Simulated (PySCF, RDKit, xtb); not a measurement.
# C2H4AlI: a search for the lowest isomer, part 4 of 4

Task: start from the formula C2H4AlI, draw up candidate structures, narrow them down in stages, and characterise the one that lies lowest at 1000 K.

xtb, the unnamed code and PySCF; isolated molecules.

## Step 13: Free energies and the winner

Energies in kcal/mol from c408a; G adds the thermal terms to the CCSD(T)/def2-SVP + MP2/def2-TZVPP - MP2/def2-SVP energy. The columns left of the relaxed level are at the tight-binding geometries.

```
label               SMILES     spin  GFN2-xTB  HF/STO-3G  r2SCAN-D4/def2-SVP  PBE0-D4/def2-SVP  HF/def2-SVP  MP2/def2-SVP  CCSD(T)/def2-SVP + MP2/def2-TZVPP - MP2/def2-SVP     G  share at equilibrium     T1
c408a       C=[CH][AlH][I]  singlet       0.0        0.0                 0.0               0.0          0.0           0.0                                               0.0   0.0                50.4 %  0.010
c898b       C=[CH][AlH][I]  singlet      -0.2        1.3                 0.1               0.2         -0.3           0.0                                               0.1   0.0                49.6 %  0.010
c152a  [I][Al]1[CH2][CH2]1  singlet      31.4       29.1                19.9              18.9         30.5          21.8                                              21.7  24.5               < 0.1 %  0.010
```

Lowest found: c408a, `C=[CH][AlH][I]`, a singlet. Bond lengths: C1–C2 1.343 Å, C1–Al3 1.937 Å, Al3–I4 2.484 Å, Al3–H5 1.581 Å, C1–H6 1.100 Å, C2–H7 1.098 Å, C2–H8 1.097 Å. Angles: C2–C1–Al3 122.8°, C1–Al3–I4 117.1°, C1–C2–H7 122.4°, C1–C2–H8 121.9°, C2–C1–H6 116.9°, Al3–C1–H6 120.3°, C1–Al3–H5 125.3°, I4–Al3–H5 117.7°, H7–C2–H8 115.6°.

```xyz
8

C    -1.9935    0.5418   -0.7182
C    -1.0214    0.3172   -1.6173
Al   -2.6104   -0.8121    0.5220
I    -1.5373   -3.0478    0.3806
H    -3.7369   -0.6063    1.6119
H    -2.4391    1.5474   -0.7077
H    -0.6758    1.0897   -2.3161
H    -0.5206   -0.6558   -1.6993
```

## Step 14: Density, orbitals and dipole (PBE0/def2-TZVPD)

File start.xyz:

```xyz
8
C2H4AlI
C     -1.993528     0.541781    -0.718202
C     -1.021410     0.317231    -1.617269
Al    -2.610393    -0.812101     0.522040
I     -1.537276    -3.047769     0.380603
H     -3.736924    -0.606328     1.611898
H     -2.439123     1.547388    -0.707658
H     -0.675805     1.089716    -2.316117
H     -0.520582    -0.655772    -1.699296
```

File calc.py:

```python
import pyscf.grad
from pyscf import gto, dft

system = gto.M(
    atom='start.xyz',
    max_memory=3720,
    basis='def2-tzvpd',
    verbose=3,
    ecp={'I': 'def2-svp'},
)

myscf = dft.RKS(system, xc='pbe0')
myscf = myscf.density_fit(auxbasis='def2-universal-jkfit')
myscf.grids.level = 3
myscf.max_cycle = 100
myscf.conv_tol = 1e-09
myscf.kernel()
if not myscf.converged:
    myscf = myscf.newton().run(myscf.mo_coeff, myscf.mo_occ)

e_final = myscf.e_tot
print(f'total energy: {e_final:.8f} hartree')
grad = myscf.Gradients().kernel()
myscf.analyze()
```

Launch:

```console
$ OMP_NUM_THREADS=2 python calc.py
```

The program printed:

```text
converged SCF energy = -618.621770541413
total energy: -618.62177054 hartree
--------------- DFRKS gradients ---------------
         x                y                z
0 C    -0.0034962558    -0.0027843941     0.0048115361
1 C     0.0019157302    -0.0005351974    -0.0016905334
2 Al    -0.0006748250    -0.0004050056     0.0008771621
3 I     0.0001939232     0.0000080517    -0.0001820516
4 H    -0.0004931882    -0.0001691191     0.0006176707
5 H    -0.0025691687     0.0052235320     0.0002733409
6 H     0.0019382447     0.0042933539    -0.0039065719
7 H     0.0031842794    -0.0056587190    -0.0007510342
----------------------------------------------
**** MO energy ****
MO #1   energy= -56.1709951265605  occ= 2
MO #2   energy= -10.2466861623768  occ= 2
MO #3   energy= -10.2258956186997  occ= 2
MO #4   energy= -6.89071853092629  occ= 2
MO #5   energy= -4.90090991414868  occ= 2
MO #6   energy= -4.8968433619909   occ= 2
MO #7   energy= -4.89564557798653  occ= 2
MO #8   energy= -4.20126450395433  occ= 2
MO #9   energy= -2.73543906953105  occ= 2
MO #10  energy= -2.73012083589446  occ= 2
MO #11  energy= -2.72647437675009  occ= 2
MO #12  energy= -1.92864602419978  occ= 2
MO #13  energy= -1.92711340039019  occ= 2
MO #14  energy= -1.92610332997679  occ= 2
MO #15  energy= -1.9224272004778   occ= 2
MO #16  energy= -1.92237563109207  occ= 2
MO #17  energy= -0.788755294478355 occ= 2
MO #18  energy= -0.703566978866729 occ= 2
MO #19  energy= -0.591511184195593 occ= 2
MO #20  energy= -0.48366271802332  occ= 2
MO #21  energy= -0.437992821301488 occ= 2
MO #22  energy= -0.398995454662838 occ= 2
MO #23  energy= -0.325990422856705 occ= 2
MO #24  energy= -0.313944109732262 occ= 2
MO #25  energy= -0.309254953753883 occ= 2
MO #26  energy= -0.286277130348495 occ= 2
MO #27  energy= -0.279351518428676 occ= 2
MO #28  energy= -0.0698347884009781 occ= 0
MO #29  energy= -0.0143194219917275 occ= 0
MO #30  energy= 0.00435988851529703 occ= 0
MO #31  energy= 0.0121200038201657 occ= 0
MO #32  energy= 0.0216561478130994 occ= 0
MO #33  energy= 0.0274292020551543 occ= 0
MO #34  energy= 0.0342232243933975 occ= 0
MO #35  energy= 0.0375672181864214 occ= 0
MO #36  energy= 0.038448455472343  occ= 0
MO #37  energy= 0.0656568554517692 occ= 0
MO #38  energy= 0.0659238177097425 occ= 0
MO #39  energy= 0.0785098599864375 occ= 0
MO #40  energy= 0.0830201027798629 occ= 0
MO #41  energy= 0.0850376259777341 occ= 0
MO #42  energy= 0.0911142808669381 occ= 0
MO #43  energy= 0.110210683014504  occ= 0
MO #44  energy= 0.122456207320775  occ= 0
MO #45  energy= 0.128409472481449  occ= 0
MO #46  energy= 0.138787691300788  occ= 0
MO #47  energy= 0.141425534892024  occ= 0
MO #48  energy= 0.141761148762672  occ= 0
MO #49  energy= 0.144248077943573  occ= 0
MO #50  energy= 0.166349375679602  occ= 0
MO #51  energy= 0.173402730300008  occ= 0
MO #52  energy= 0.183130679023232  occ= 0
MO #53  energy= 0.187389299133175  occ= 0
MO #54  energy= 0.200587113604008  occ= 0
MO #55  energy= 0.208332117855502  occ= 0
MO #56  energy= 0.214313972223136  occ= 0
MO #57  energy= 0.223630000897046  occ= 0
MO #58  energy= 0.230044448084252  occ= 0
MO #59  energy= 0.230818901575663  occ= 0
MO #60  energy= 0.239678773081357  occ= 0
MO #61  energy= 0.248829076861662  occ= 0
MO #62  energy= 0.261991242841806  occ= 0
MO #63  energy= 0.273694681989536  occ= 0
MO #64  energy= 0.275034774176418  occ= 0
MO #65  energy= 0.280270176020979  occ= 0
MO #66  energy= 0.294927143667263  occ= 0
MO #67  energy= 0.302326848928953  occ= 0
MO #68  energy= 0.312585130713694  occ= 0
MO #69  energy= 0.325822002353119  occ= 0
MO #70  energy= 0.334174844808942  occ= 0
MO #71  energy= 0.338794900796195  occ= 0
MO #72  energy= 0.350811924273773  occ= 0
MO #73  energy= 0.357274700046518  occ= 0
MO #74  energy= 0.362996261244306  occ= 0
MO #75  energy= 0.370077137333284  occ= 0
MO #76  energy= 0.382001703062835  occ= 0
MO #77  energy= 0.392599895695202  occ= 0
MO #78  energy= 0.393783016837077  occ= 0
MO #79  energy= 0.408760528721294  occ= 0
MO #80  energy= 0.410212529376864  occ= 0
MO #81  energy= 0.420481874075426  occ= 0
MO #82  energy= 0.428461949014975  occ= 0
MO #83  energy= 0.439300864734038  occ= 0
MO #84  energy= 0.442294435115563  occ= 0
MO #85  energy= 0.453949671981542  occ= 0
MO #86  energy= 0.467460971395671  occ= 0
MO #87  energy= 0.475247656679346  occ= 0
MO #88  energy= 0.490104386824423  occ= 0
MO #89  energy= 0.534614759470995  occ= 0
MO #90  energy= 0.544041889830371  occ= 0
MO #91  energy= 0.544950517132867  occ= 0
MO #92  energy= 0.558947985462109  occ= 0
MO #93  energy= 0.563214045326695  occ= 0
MO #94  energy= 0.579545927396413  occ= 0
MO #95  energy= 0.592115351359095  occ= 0
MO #96  energy= 0.595967956663     occ= 0
MO #97  energy= 0.664152872065631  occ= 0
MO #98  energy= 0.667315915926821  occ= 0
MO #99  energy= 0.695842413261628  occ= 0
MO #100 energy= 0.709112612544831  occ= 0
MO #101 energy= 0.709676204894239  occ= 0
MO #102 energy= 0.720143068968695  occ= 0
MO #103 energy= 0.753097222060485  occ= 0
MO #104 energy= 0.758851868539705  occ= 0
MO #105 energy= 0.786556013899887  occ= 0
MO #106 energy= 0.797653982056611  occ= 0
MO #107 energy= 0.798427647494514  occ= 0
MO #108 energy= 0.817935107520825  occ= 0
MO #109 energy= 0.8346375856027    occ= 0
MO #110 energy= 0.85040831480115   occ= 0
MO #111 energy= 0.862063986361344  occ= 0
MO #112 energy= 0.862625476562045  occ= 0
MO #113 energy= 0.872900197286045  occ= 0
MO #114 energy= 0.896078192476502  occ= 0
MO #115 energy= 0.907285114912577  occ= 0
MO #116 energy= 0.9232385285597    occ= 0
MO #117 energy= 0.926944029521412  occ= 0
MO #118 energy= 0.932507146357204  occ= 0
MO #119 energy= 0.933261756129712  occ= 0
MO #120 energy= 0.983932245833486  occ= 0
MO #121 energy= 0.984550347797418  occ= 0
MO #122 energy= 1.02558704109421   occ= 0
MO #123 energy= 1.08152778814405   occ= 0
MO #124 energy= 1.08341507217795   occ= 0
MO #125 energy= 1.13227668676965   occ= 0
MO #126 energy= 1.15075578069384   occ= 0
MO #127 energy= 1.16448909365337   occ= 0
MO #128 energy= 1.22355061322028   occ= 0
MO #129 energy= 1.25020589993963   occ= 0
MO #130 energy= 1.26724229720053   occ= 0
MO #131 energy= 1.27695421170872   occ= 0
MO #132 energy= 1.32299907323727   occ= 0
MO #133 energy= 1.3487790967992    occ= 0
MO #134 energy= 1.37983247174956   occ= 0
MO #135 energy= 1.41931996982128   occ= 0
MO #136 energy= 1.49704917838296   occ= 0
MO #137 energy= 1.52696639801241   occ= 0
MO #138 energy= 1.54863292953197   occ= 0
MO #139 energy= 1.56677522696016   occ= 0
MO #140 energy= 1.58021437649351   occ= 0
MO #141 energy= 1.58933490562597   occ= 0
MO #142 energy= 1.61904135679016   occ= 0
MO #143 energy= 1.67238069655155   occ= 0
MO #144 energy= 1.74589907616476   occ= 0
MO #145 energy= 1.76933878398067   occ= 0
MO #146 energy= 1.83922342677997   occ= 0
MO #147 energy= 1.86863609821338   occ= 0
MO #148 energy= 1.88683868107805   occ= 0
MO #149 energy= 1.89774213798485   occ= 0
MO #150 energy= 1.91794873197775   occ= 0
MO #151 energy= 1.91955181099498   occ= 0
MO #152 energy= 1.99013006605772   occ= 0
MO #153 energy= 2.03408009752248   occ= 0
MO #154 energy= 2.05519515756073   occ= 0
MO #155 energy= 2.14812167788947   occ= 0
MO #156 energy= 2.15709886787426   occ= 0
MO #157 energy= 2.19680468036863   occ= 0
MO #158 energy= 2.30799514323388   occ= 0
MO #159 energy= 2.36695914000615   occ= 0
MO #160 energy= 2.38043684162124   occ= 0
MO #161 energy= 2.40833712092966   occ= 0
MO #162 energy= 2.46551269164588   occ= 0
MO #163 energy= 2.50819789928663   occ= 0
MO #164 energy= 2.63062246415422   occ= 0
MO #165 energy= 2.6464108725557    occ= 0
MO #166 energy= 2.67876263181879   occ= 0
MO #167 energy= 2.7991419134892    occ= 0
MO #168 energy= 2.80470430557492   occ= 0
MO #169 energy= 2.87839903920765   occ= 0
MO #170 energy= 2.89010686818537   occ= 0
MO #171 energy= 2.94577519816733   occ= 0
MO #172 energy= 2.95535908967441   occ= 0
MO #173 energy= 2.96760618443004   occ= 0
MO #174 energy= 3.07295485656595   occ= 0
MO #175 energy= 3.08509486461213   occ= 0
MO #176 energy= 3.08617195989513   occ= 0
MO #177 energy= 3.12144939808802   occ= 0
MO #178 energy= 3.13243229998421   occ= 0
MO #179 energy= 3.1573482758616    occ= 0
MO #180 energy= 3.18843944546984   occ= 0
MO #181 energy= 3.21302217488141   occ= 0
MO #182 energy= 3.23722764396725   occ= 0
MO #183 energy= 3.24687216411838   occ= 0
MO #184 energy= 3.26942982066296   occ= 0
MO #185 energy= 3.32261749417686   occ= 0
MO #186 energy= 3.32851784047075   occ= 0
MO #187 energy= 3.40566505003985   occ= 0
MO #188 energy= 3.46609760927068   occ= 0
MO #189 energy= 3.48280325562924   occ= 0
MO #190 energy= 3.51878790744482   occ= 0
MO #191 energy= 3.6434694918065    occ= 0
MO #192 energy= 3.71250001647961   occ= 0
MO #193 energy= 3.77334447532137   occ= 0
MO #194 energy= 4.14082765799621   occ= 0
MO #195 energy= 4.31273237394622   occ= 0
MO #196 energy= 4.37430666452556   occ= 0
MO #197 energy= 4.3880998561703    occ= 0
MO #198 energy= 4.4667863200161    occ= 0
MO #199 energy= 4.6218529017789    occ= 0
MO #200 energy= 4.70658992891346   occ= 0
MO #201 energy= 4.85642510096925   occ= 0
MO #202 energy= 7.86401487587145   occ= 0
MO #203 energy= 9.3301494085831    occ= 0
MO #204 energy= 9.57321046107679   occ= 0
MO #205 energy= 9.67105751274236   occ= 0
MO #206 energy= 22.3431983566982   occ= 0
MO #207 energy= 22.7698928674544   occ= 0
MO #208 energy= 34.6004304723445   occ= 0
MO #209 energy= 34.6738472857382   occ= 0
MO #210 energy= 34.8147942304806   occ= 0
MO #211 energy= 42.946717685902    occ= 0
MO #212 energy= 118.220862388708   occ= 0

WARN: Weak orthogonality for localized orbitals 5.078494603721342e-09

 ** Mulliken atomic charges  **
charge of    0C =     -0.46285
charge of    1C =     -0.21541
charge of    2Al =     -0.83958
charge of    3I =      1.36733
charge of    4H =     -0.16783
charge of    5H =      0.11780
charge of    6H =      0.12203
charge of    7H =      0.07851
Dipole moment(X, Y, Z, Debye): -0.07034,  1.63121, -0.64118
```

It took 36 s on 2 threads of Arm Neoverse V1, shared host; peak memory 1.9 GiB.

## Step 15: Electronic excitations (TD-PBE0/def2-SVPD)

An in-house driver calls PySCF's response routines at TD-PBE0/def2-SVPD; it has no typed input.

The program printed:

```text
coarse grid: 34632 points
cycle   1  E = -616.1497478959  dE = -2.918e+01  |g| = 3.263e+00  |ddm| = 1.097e+01
cycle   2  E = -607.7301827922  dE =  8.420e+00  |g| = 4.114e+00  |ddm| = 2.052e+01
cycle   3  E = -609.4346833702  dE = -1.705e+00  |g| = 3.494e+00  |ddm| = 1.992e+01
cycle   4  E = -618.3292175898  dE = -8.895e+00  |g| = 5.281e-01  |ddm| = 6.880e+00
cycle   5  E = -618.3940562398  dE = -6.484e-02  |g| = 4.004e-01  |ddm| = 1.986e+00
cycle   6  E = -618.4481959687  dE = -5.414e-02  |g| = 5.287e-02  |ddm| = 7.583e-01
cycle   7  E = -618.4490633887  dE = -8.674e-04  |g| = 2.628e-02  |ddm| = 1.575e-01
cycle   8  E = -618.4492930802  dE = -2.297e-04  |g| = 6.437e-03  |ddm| = 4.405e-02
cycle   9  E = -618.4493023340  dE = -9.254e-06  |g| = 3.771e-03  |ddm| = 1.350e-02
cycle  10  E = -618.4493063009  dE = -3.967e-06  |g| = 5.504e-04  |ddm| = 5.261e-03
final grid: 69840 points
cycle  11  E = -618.4492680142  dE = -9.272e-09  |g| = 6.507e-04  |ddm| = 5.887e-03
cycle  12  E = -618.4492678343  dE =  1.799e-07  |g| = 1.033e-03  |ddm| = 2.007e-03
cycle  13  E = -618.4492681313  dE = -2.970e-07  |g| = 1.216e-04  |ddm| = 1.188e-03
cycle  14  E = -618.4492681358  dE = -4.544e-09  |g| = 1.075e-05  |ddm| = 2.385e-04
cycle  15  E = -618.4492681359  dE = -4.252e-11  |g| = 2.487e-06  |ddm| = 2.395e-05
converged SCF energy = -618.4492681359

Static polarisability (au): isotropic 87.345, principal 66.172 93.645 102.219

Singlet excitations
state   eV       nm        f      main configurations
  1   4.4575    278.1   0.00017   H->L 0.98
  2   4.9324    251.4   0.05633   H-1->L 0.97
  3   5.2151    237.7   0.00026   H-3->L 0.96
  4   5.7088    217.2   0.00176   H-4->L 0.97
  5   5.7712    214.8   0.09627   H-2->L 0.92
  6   6.0425    205.2   0.08958   H->L+1 0.95
  7   6.1743    200.8   0.03716   H-1->L+1 0.97
  8   6.6117    187.5   0.00080   H->L+2 0.94

Triplet excitations (Tamm-Dancoff, eV): 3.8112 4.2993 4.5567
```

Wall time 7.2 s (2 threads of Arm Neoverse V1, shared host); peak memory 0.52 GiB.

The roots found:

```
excited state  energy (eV)  strength
            1        4.457    0.0002
            2        4.932    0.0563
            3        5.215    0.0003
            4        5.709    0.0018
            5        5.771    0.0963
            6        6.043    0.0896
            7        6.174    0.0372
            8        6.612    0.0008
```

## Step 16: The cation at the same geometry (PBE0/def2-TZVPD)

File geometry.xyz:

```xyz
8
C2H4AlI
C     -1.993528     0.541781    -0.718202
C     -1.021410     0.317231    -1.617269
Al    -2.610393    -0.812101     0.522040
I     -1.537276    -3.047769     0.380603
H     -3.736924    -0.606328     1.611898
H     -2.439123     1.547388    -0.707658
H     -0.675805     1.089716    -2.316117
H     -0.520582    -0.655772    -1.699296
```

File input.py:

```python
from pyscf import gto, dft

mol = gto.M(
    atom='geometry.xyz',
    spin=1,
    max_memory=3720,
    verbose=3,
    basis='def2-tzvpd',
    charge=1,
    ecp={'I': 'def2-svp'},
)

ks = dft.UKS(mol, xc='pbe0')
ks = ks.density_fit(auxbasis='def2-universal-jkfit')
ks.max_cycle = 100
ks.conv_tol = 1e-09
ks.grids.level = 3
ks.kernel()
if not ks.converged:
    ks = ks.newton().run(ks.mo_coeff, ks.mo_occ)
for _ in range(3):
    mo, _, stable, _ = ks.stability(return_status=True)
    if stable:
        break
    ks.kernel(ks.make_rdm1(mo, ks.mo_occ))

e_tot = ks.e_tot
print(f'total energy: {e_tot:.8f} hartree')
```

Launch:

```console
$ OMP_NUM_THREADS=2 python input.py
```

The program printed:

```text
WARN: HOMO -0.537863780484967 >= LUMO -0.53786378048497

SCF not converged.
SCF energy = -618.269050686137 after 100 cycles  <S^2> = 0.75736678  2S+1 = 2.0073533
converged SCF energy = -618.269109960341  <S^2> = 0.75706294  2S+1 = 2.0070505
<class 'pyscf.soscf.newton_ah.SecondOrderDFUKS'> wavefunction is stable in the internal stability analysis
total energy: -618.26910996 hartree
```

It took 13 min on 2 threads of Arm Neoverse V1, shared host; peak memory 0.96 GiB.

## Step 17: The anion at the same geometry (PBE0/def2-TZVPD)

File input.py:

```python
from pyscf import gto, dft

system = gto.M(
    atom='''
C     -1.993528     0.541781    -0.718202
C     -1.021410     0.317231    -1.617269
Al    -2.610393    -0.812101     0.522040
I     -1.537276    -3.047769     0.380603
H     -3.736924    -0.606328     1.611898
H     -2.439123     1.547388    -0.707658
H     -0.675805     1.089716    -2.316117
H     -0.520582    -0.655772    -1.699296
''',
    verbose=3,
    spin=1,
    ecp={'I': 'def2-svp'},
    max_memory=3720,
    charge=-1,
    basis='def2-tzvpd',
)

mf = dft.UKS(system)
mf.xc = 'pbe0'
mf = mf.density_fit(auxbasis='def2-universal-jkfit')
mf.conv_tol = 1e-09
mf.max_cycle = 100
mf.grids.level = 3
mf.kernel()
if not mf.converged:
    mf = mf.newton().run(mf.mo_coeff, mf.mo_occ)
for _ in range(3):
    mo, _, stable, _ = mf.stability(return_status=True)
    if stable:
        break
    mf.kernel(mf.make_rdm1(mo, mf.mo_occ))

energy = mf.e_tot
print('Final energy', energy)
```

Launch:

```console
$ OMP_NUM_THREADS=2 python input.py
```

The program printed:

```text
WARN: HOMO -0.482992259413386 >= LUMO -0.482992259413388

WARN: HOMO -0.0636898291634726 >= LUMO -0.0628738700290729

converged SCF energy = -618.637890954547  <S^2> = 0.76354696  2S+1 = 2.0135014
<class 'pyscf.df.df_jk.DFUKS'> wavefunction is stable in the internal stability analysis
Final energy -618.637890954547
```

Wall time 6.5 min (2 threads of Arm Neoverse V1, shared host); peak memory 0.97 GiB.

## Step 18: The triplet at the same geometry (PBE0/def2-TZVPD)

geometry.xyz is that of step 16.

File job.py:

```python
from pyscf import gto, dft

system = gto.M(
    atom='geometry.xyz',
    verbose=3,
    max_memory=3720,
    ecp={'I': 'def2-svp'},
    spin=2,
    basis='def2-tzvpd',
)

mf = dft.UKS(system)
mf.xc = 'pbe0'
mf = mf.density_fit(auxbasis='def2-universal-jkfit')
mf.grids.level = 3
mf.max_cycle = 100
mf.conv_tol = 1e-09
mf.kernel()
if not mf.converged:
    mf = mf.newton().run(mf.mo_coeff, mf.mo_occ)
for _ in range(3):
    mo, _, stable, _ = mf.stability(return_status=True)
    if stable:
        break
    mf.kernel(mf.make_rdm1(mo, mf.mo_occ))

e_final = mf.e_tot
print(f'total energy: {e_final:.8f} hartree')
```

Launch:

```console
$ OMP_NUM_THREADS=2 python job.py
```

The program printed:

```text
WARN: HOMO -0.482992259413384 >= LUMO -0.53786378048497

WARN: HOMO -0.0622155504502293 >= LUMO -0.0759166368707518

WARN: HOMO -0.124403091901886 >= LUMO -0.123586100249264

WARN: HOMO -0.257539962617416 >= LUMO -0.273907584074518

WARN: HOMO -0.10580993511066 >= LUMO -0.196903668444906

WARN: HOMO -0.104213504928782 >= LUMO -0.237209028778411

WARN: HOMO -0.131077103365216 >= LUMO -0.231010354986628

WARN: HOMO -0.151262370181556 >= LUMO -0.22278862040747

WARN: HOMO -0.166291218230171 >= LUMO -0.210383499593168

WARN: HOMO -0.168073230913659 >= LUMO -0.198321524860127

WARN: HOMO -0.168137259680655 >= LUMO -0.194846955210629

WARN: HOMO -0.169053492562218 >= LUMO -0.193015983384379

WARN: HOMO -0.16914536191421 >= LUMO -0.19246110488953

WARN: HOMO -0.169122839552764 >= LUMO -0.192285020562224

WARN: HOMO -0.169151516110579 >= LUMO -0.192275735534946

WARN: HOMO -0.169156671262884 >= LUMO -0.192278337989159

WARN: HOMO -0.169153791594445 >= LUMO -0.192268740396083

WARN: HOMO -0.169154326827167 >= LUMO -0.192269975647236

converged SCF energy = -618.483952935879  <S^2> = 2.0075921  2S+1 = 3.0050571
<class 'pyscf.df.df_jk.DFUKS'> wavefunction is stable in the internal stability analysis
total energy: -618.48395294 hartree
```

It took 7 min on 2 threads of Arm Neoverse V1, shared host; peak memory 0.97 GiB.

## Step 19: Summary of results

What follows sums up all 4 parts.

| quantity | value |
| --- | --- |
| lowest structure found | C=[CH][AlH][I], singlet |
| next finalist | C=[CH][AlH][I], singlet, 0.0 kcal/mol higher in G |
| share at equilibrium, among the finalists | 50.4 % |
| funnel | 76 starts, 40 minima at GFN2-xTB from these starts (44 with those found later), 13 screening runs, 2 rescued, 4 relaxed, 3 ranked |
| lowest excitation (TD-PBE0/def2-SVPD) | 4.46 eV (f = 0.000) |
| strongest of the states computed, same level | 5.77 eV (f = 0.096) |
| lowest triplet excitation, same level, Tamm-Dancoff | 3.81 eV |

**Reading.** The lowest structure found is `C=[CH][AlH][I]`. The next finalist is drawn with the same bonds. At 0.0 kcal/mol the two aren't resolved. GFN2-xTB, HF/STO-3G, r2SCAN-D4/def2-SVP, PBE0-D4/def2-SVP, HF/def2-SVP and MP2/def2-SVP already put its bonding pattern lowest among the structures in one piece. Spin-orbit coupling, which matters for elements this heavy, is left out. Lowest found is not proven lowest: the search is finite, and each finalist counts with one conformer. Patterns outside the rules of the enumeration were met only by chance.
